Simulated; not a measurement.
**F: which structure wins at one pressure**

Aim: bring F in several structures (fcc, bcc, hcp, beta tin, omega, sc) to one pressure and rank them by enthalpy. The pressure is set by scaling the first phase. Methods of the runs shown: LAPW. Companion runs by PAW are cited.

Program: an electronic-structure code. Level of theory: DFT, LDA, all-electron LAPW, scalar-relativistic. These are calculated values, not measurements.

### Step 1. The starting structure

Symmetry: Fm-3m, No. 225, cubic system. The conventional cell has a = 2.430 Å, b = 2.430 Å, c = 2.430 Å, α = 90.00°, β = 90.00°, γ = 90.00°. F (site symmetry m-3m) has 12 F at 1.72 Å in its first shell of neighbours.

As a file:

```
CELL_PARAMETERS angstrom
0.00000 1.21508 1.21508
1.21508 0.00000 1.21508
1.21508 1.21508 0.00000
ATOMIC_POSITIONS crystal
F 0.00000 0.00000 0.00000
```

### Step 2. Fcc relaxed under pressure, LAPW

input.yaml

```yaml
crystal:
  lattice:
    - [0.0, 1.21508028, 1.21508028]
    - [1.21508028, 0.0, 1.21508028]
    - [1.21508028, 1.21508028, 0.0]
  atoms:
    - { symbol: F, position: [0.0, 0.0, 0.0] }
kpoints:
  mp_grid: { grid: [23, 23, 23] }
scf:
  occupations: { method: fermi_dirac, width: 0.05 }
hamiltonian:
  xc: lda
  pseudopotentials: { kind: all_electron, lapw: { basis_error: 0.0005 } }
output:
  forces: true
  stress: true
  eigenvalues: true
relax:
  f_tol: 0.005
  max_steps: 12
  cell: { p_target: 670.0, stress_tol: 0.335 }
```

Command:

```sh
$ dft run input.yaml --threads 1 --pin off --max-ram 3584MiB --backend cpu --events-out ev --progress --plain --runs-dir out
```

The program printed, cut to the lines that bear on the results:

```text
[...]
LAPW: plane waves up to 12.054 Å⁻¹, error target 5.0e-4 eV per atom; small_component_spin mean_spin; F in spheres of 0.833 Å, 9 of its electrons in bands, Dirac shells []
[...]
Pseudopotentials: kind: all_electron
Pseudopotential: F, LAPW, valence charge 9, Koelling and Harmon's equation, gaussian nucleus
Functional definition: SPW92
[...]
Crystal: 1 atoms, lattice volume = 3.588 Å³
Basis set: ecut = 553.6022279350445 eV, 113 PW (Γ), exchange–correlation at level 2
Bands: 9, of which v1, the nominal top of the filled ones, is band 5 counted from 1 (4 counted from 0)
Symmetry: 48 space group operations
Space group: Fm-3m (ITA 225), of the structure as read, at distance tolerance 1.5e-5 Å
[...]
--- Stress (GPa, compression-positive) ---
      670.029186       0.000000       0.000000
        0.000000     670.029186      -0.000000
        0.000000      -0.000000     670.029186
  P = ⅓ Tr σ = 670.0292 GPa (6700.292 kbar)
--- Band table (eV; the first three rows and the last of 364) ---
  k-point 0: bands = ["-630.9704", "-16.0565", "22.4997", "22.4997", "22.4997", "53.8999", "69.5355", "69.5355", "69.5355"]
[...]
--- Relaxed structure (1 steps of the walk, 1 accepted, 1 SCFs on fresh bases) ---
  F+E_penalty+E_count = -2695.79510813 eV   max|allowed force component| = 0.000e0 eV/Å   (the final SCF, on the basis selected at the relaxed cell)
  cell:  # Å, volume = 3.5879 Å³
    - [0.0, 1.21508028, 1.21508028]
    - [1.21508028, 0.0, 1.21508028]
    - [1.21508028, 1.21508028, 0.0]
  atoms:
    - { symbol: F, position: [0.0, 0.0, 0.0] }
```

Wall time 18 s (1 thread of Arm Neoverse V2, shared host); peak memory 0.35 GiB.

Step by step:

```tsv
step	energy from step 1 (eV/cell)	largest force component (eV/Å)	pressure (GPa)	volume (Å³)
1	0.0000	0.0000	670.03	3.59
2	0.0000	0.0000	670.03	3.59
```

Step 1 is the start. Step 2 repeats the geometry before on a plane-wave basis chosen anew for that cell, so the energy can jump there without any move; the table keeps such jumps.

| input's cell | before | after | change |
| --- | --- | --- | --- |
| a (Å) | 1.718 | 1.718 | +0.0 % |
| b (Å) | 1.718 | 1.718 | +0.0 % |
| c (Å) | 1.718 | 1.718 | +0.0 % |
| volume (Å³/atom) | 3.59 | 3.59 | +0.0 % |

In short: pressure 670.03 GPa; no gap.

### Step 3. Bcc relaxed under pressure, LAPW

Edit input.yaml of step 2 so:

```diff
@@ -2,5 +2,5 @@
   lattice:
-    - [0.0, 1.21508028, 1.21508028]
-    - [1.21508028, 0.0, 1.21508028]
-    - [1.21508028, 1.21508028, 0.0]
+    - [-0.9662799131, 0.9662799131, 0.9662799131]
+    - [0.9662799131, -0.9662799131, 0.9662799131]
+    - [0.9662799131, 0.9662799131, -0.9662799131]
   atoms:
@@ -8,3 +8,3 @@
 kpoints:
-  mp_grid: { grid: [23, 23, 23] }
+  mp_grid: { grid: [24, 24, 24] }
 scf:
```

Command:

```sh
$ dft run input.yaml --threads 1 --pin off --max-ram 3584MiB --backend cpu --events-out ev --progress --plain --runs-dir out
```

The program printed:

```text
The last accepted step is kept in <dir> (removed where the run ends without a failure and the disk answers)
LAPW: plane waves up to 12.380 Å⁻¹, error target 5.0e-4 eV per atom; small_component_spin mean_spin; F in spheres of 0.812 Å, 9 of its electrons in bands, Dirac shells []
Engine: dft
Pseudopotentials: kind: all_electron
Pseudopotential: F, LAPW, valence charge 9, Koelling and Harmon's equation, gaussian nucleus
Functional definition: SPW92
  exchange = slater_x
  correlation = pw_c
Crystal: 1 atoms, lattice volume = 3.609 Å³
Basis set: ecut = 583.9133756362536 eV, 135 PW (Γ), exchange–correlation at level 2
Bands: 9, of which v1, the nominal top of the filled ones, is band 5 counted from 1 (4 counted from 0)
Symmetry: 48 space group operations
Space group: Im-3m (ITA 229), of the structure as read, at distance tolerance 1.5e-5 Å
k-points: 413 of 13824
Non-local potential: F, projectors of the file, none
Initial density: superposition of atomic densities (chi_scale 0.1, normalization cell)
Initial wavefunctions: plane waves of lowest kinetic energy (no species holds an atomic orbital)
Functional: x = slater, c = lda
iter 1 solved again at ethr=7.47e-4 eV; its pass at ethr=1.00e-1 eV (dr2=6.72e-2 eV) is discarded
SCF iter   1: F=—  HF=-2696.079491 eV  |F-HF|=—  |Δ(HF+E_count)|=         —  Δρ=8.20e-2  dr2=6.71e-2  ethr=7.47e-4  ⟨swp⟩=2.5  Hψ=27832  notcnv=0
preconditioner: auto → none  [metal: Δε(μ)=0.003 eV  Ē_g=48.567 eV  σ=0.050 eV  W_gap=0.02  n_scr=0 (ndim 8)  ℏωp=51.7 eV  f_vac=0.000  D(μ)=1.05/eV (n_scr^D=18)]
iter 2 solved again at ethr=7.14e-5 eV; its pass at ethr=7.46e-4 eV (dr2=6.43e-3 eV) is discarded
SCF iter   2: F=—  HF=-2695.845618 eV  |F-HF|=—  |Δ(HF+E_count)|=   2.34e-1  Δρ=2.50e-2  dr2=6.43e-3  ethr=7.14e-5  ⟨swp⟩=2.0  Hψ=18964  notcnv=0
SCF iter   3: F=—  HF=-2695.839007 eV  |F-HF|=—  |Δ(HF+E_count)|=   6.61e-3  Δρ=6.17e-3  dr2=3.93e-4  ethr=7.14e-5  ⟨swp⟩=2.0  Hψ=9624  notcnv=0
SCF iter   4: F=—  HF=-2695.838887 eV  |F-HF|=—  |Δ(HF+E_count)|=   1.20e-4  Δρ=9.45e-5  dr2=8.69e-8  ethr=4.37e-6  ⟨swp⟩=2.0  Hψ=9362  notcnv=0
SCF iter   5: F=-2695.838887 eV  HF=-2695.838887 eV  |F-HF|=2.50e-11  |Δ(HF+E_count)|=   4.25e-8  Δρ=8.19e-6  dr2=5.45e-10  ethr=9.66e-10  ⟨swp⟩=2.8  Hψ=10323  notcnv=0
SCF 1 converged in 5 iterations: F = -2695.838887 eV  dr2 = 5.45e-10
relax step   1: F+E_penalty+E_count = -2695.83888664 eV  Δ(F+E_penalty+E_count) = +0.000e0 eV  max|allowed force component| = 0.000e0 eV/Å  Δτ_max = 0.0000 Å  P = +669.735 GPa  Ω = 3.609 Å³  (5 SCF iters, accepted)
Initial density: handed on by an earlier stage of this run
Initial wavefunctions: those handed on with the density
iter 1 solved again at ethr=6.05e-12 eV; its pass at ethr=1.00e-1 eV (dr2=5.45e-10 eV) is discarded
SCF iter   1: F=—  HF=-2695.838887 eV  |F-HF|=—  |Δ(HF+E_count)|=         —  Δρ=8.20e-6  dr2=5.45e-10  ethr=6.05e-12  ⟨swp⟩=4.9  Hψ=20986  notcnv=0
preconditioner: auto → none  [metal: Δε(μ)=0.011 eV  Ē_g=47.949 eV  σ=0.050 eV  W_gap=0.06  n_scr=0 (ndim 8)  ℏωp=51.7 eV  f_vac=0.000  D(μ)=1.01/eV (n_scr^D=18)]
SCF iter   2: F=-2695.838887 eV  HF=-2695.838887 eV  |F-HF|=1.34e-10  |Δ(HF+E_count)|=  2.91e-10  Δρ=4.70e-6  dr2=1.89e-10  ethr=6.05e-12  ⟨swp⟩=2.0  Hψ=9362  notcnv=0
SCF 2 converged in 2 iterations: F = -2695.838887 eV  dr2 = 1.89e-10
relax step   2: F+E_penalty+E_count = -2695.83888664 eV  Δ(F+E_penalty+E_count) = -2.560e-10 eV  max|allowed force component| = 0.000e0 eV/Å  Δτ_max = 0.0000 Å  P = +669.734 GPa  Ω = 3.609 Å³  stress off target by 2.66e-1 GPa  SCF on the basis re-selected at this cell (its energy is not comparable with the rows above)  (2 SCF iters)
basis re-selected at this cell: Δ(F+E_penalty+E_count) = -2.560e-10 eV, ΔP = -0.001 GPa vs the last step (what re-selecting the basis moved, after the strain that the cell walked since its last selection, with what the two solves' SCF thresholds leave and, on support functions, any second-order correction that the steps lacked; it is no measure of the basis error at this ecutwfc). This SCF's stress stands 2.66e-1 GPa from its target on what of the cell is left free (relax.cell.stress_tol is 3.35e-1 GPa) and its largest allowed force component is 0.00e0 eV/Å (relax.f_tol is 5.00e-3 eV/Å): within both
SCF converged after 2 iterations
Free energy (F): -2695.838887 eV
Harris-Foulkes:  -2695.838887 eV  (|F-HF|=1.34e-10)
Internal energy: -2695.830983 eV  (E = F + TS)
E sigma→0 (E₀):  -2695.834935 eV
Entropy (-TS):   -0.007904 eV (-7.904 meV/atom)
Fermi energy:    20.275603 eV
--- Per-component energies (eV) ---
  E_band       = -1205.694189
  E_kinetic    = 2734.156533
  E_xc         = -272.492112
  E_electrostatic = -5157.495403  (all electrons and nuclei)
  E_smearing   = -0.007904  (= −TS)
  E_closure    = 0.000000  (closes the sum)
  E_atoms      = -2699.066366  (free atoms, spherical and without spin; not in F)
  Σ components = -2695.838887   (vs F -2695.838887, Δ=0.00e0)
  Basis errors (estimates in eV, not in F): energy 1.4e-4 per atom: plane waves 1.4e-4 (7.6e-5 summed), levels above the bands 0.0e0, relativity 4.3e-9, radial functions 8.8e-8, core shells 0.0e0; eigenvalues (radial functions only) 3.2e-4; not estimated: angular momenta, meshes, grids; target (lapw.basis_error) 5.0e-4; muffin-tin radii F 0.812 Å
--- Forces (eV/Å), atoms counted from 1 ---
  atom   1  F     -0.00000000    -0.00000000    -0.00000000
  max |Σ_I F_I| component: 7.89e-31 eV/Å
--- Stress (GPa, compression-positive) ---
      669.733792       0.000000      -0.000000
        0.000000     669.733792       0.000000
       -0.000000       0.000000     669.733792
  P = ⅓ Tr σ = 669.7338 GPa (6697.338 kbar)
--- Band table (eV; the first three rows and the last of 413) ---
  k-point 0: bands = ["-631.0299", "-16.0752", "22.3396", "22.3396", "22.3396", "53.9235", "71.8193", "71.8193", "71.8193"]
  k-point 1: bands = ["-631.0299", "-15.9667", "22.1006", "22.2485", "22.3242", "54.0218", "70.8650", "70.9228", "72.1300"]
  k-point 2: bands = ["-631.0299", "-15.6418", "21.3963", "21.9855", "22.2786", "54.2919", "67.9601", "68.9747", "73.0495"]
  k-point 412: bands = ["-631.0299", "2.9647", "11.7679", "11.7679", "11.7679", "39.6893", "39.6893", "76.3435", "76.3435"]
--- Relaxed structure (1 steps of the walk, 1 accepted, 1 SCFs on fresh bases) ---
  F+E_penalty+E_count = -2695.83888664 eV   max|allowed force component| = 0.000e0 eV/Å   (the final SCF, on the basis selected at the relaxed cell)
  cell:  # Å, volume = 3.6089 Å³
    - [-0.9662799131, 0.9662799131, 0.9662799131]
    - [0.9662799131, -0.9662799131, 0.9662799131]
    - [0.9662799131, 0.9662799131, -0.9662799131]
  atoms:
    - { symbol: F, position: [0.0, 0.0, 0.0] }
```

Wall time 18 s (1 thread of Arm Neoverse V2, shared host); peak memory 0.36 GiB.

The steps of the relaxation:

```tsv
step	energy from step 1 (eV/cell)	largest force component (eV/Å)	pressure (GPa)	volume (Å³)
1	0.0000	0.0000	669.74	3.61
2	0.0000	0.0000	669.73	3.61
```

Step 1 is the start. Step 2 repeats the geometry before on a plane-wave basis chosen anew for that cell, so the energy can jump there without any move; the table keeps such jumps.

| input's cell | before | after | change |
| --- | --- | --- | --- |
| a (Å) | 1.674 | 1.674 | +0.0 % |
| b (Å) | 1.674 | 1.674 | +0.0 % |
| c (Å) | 1.674 | 1.674 | +0.0 % |
| volume (Å³/atom) | 3.61 | 3.61 | +0.0 % |

In short: pressure 669.73 GPa; no gap.

(Continued in part 2 of 3.)
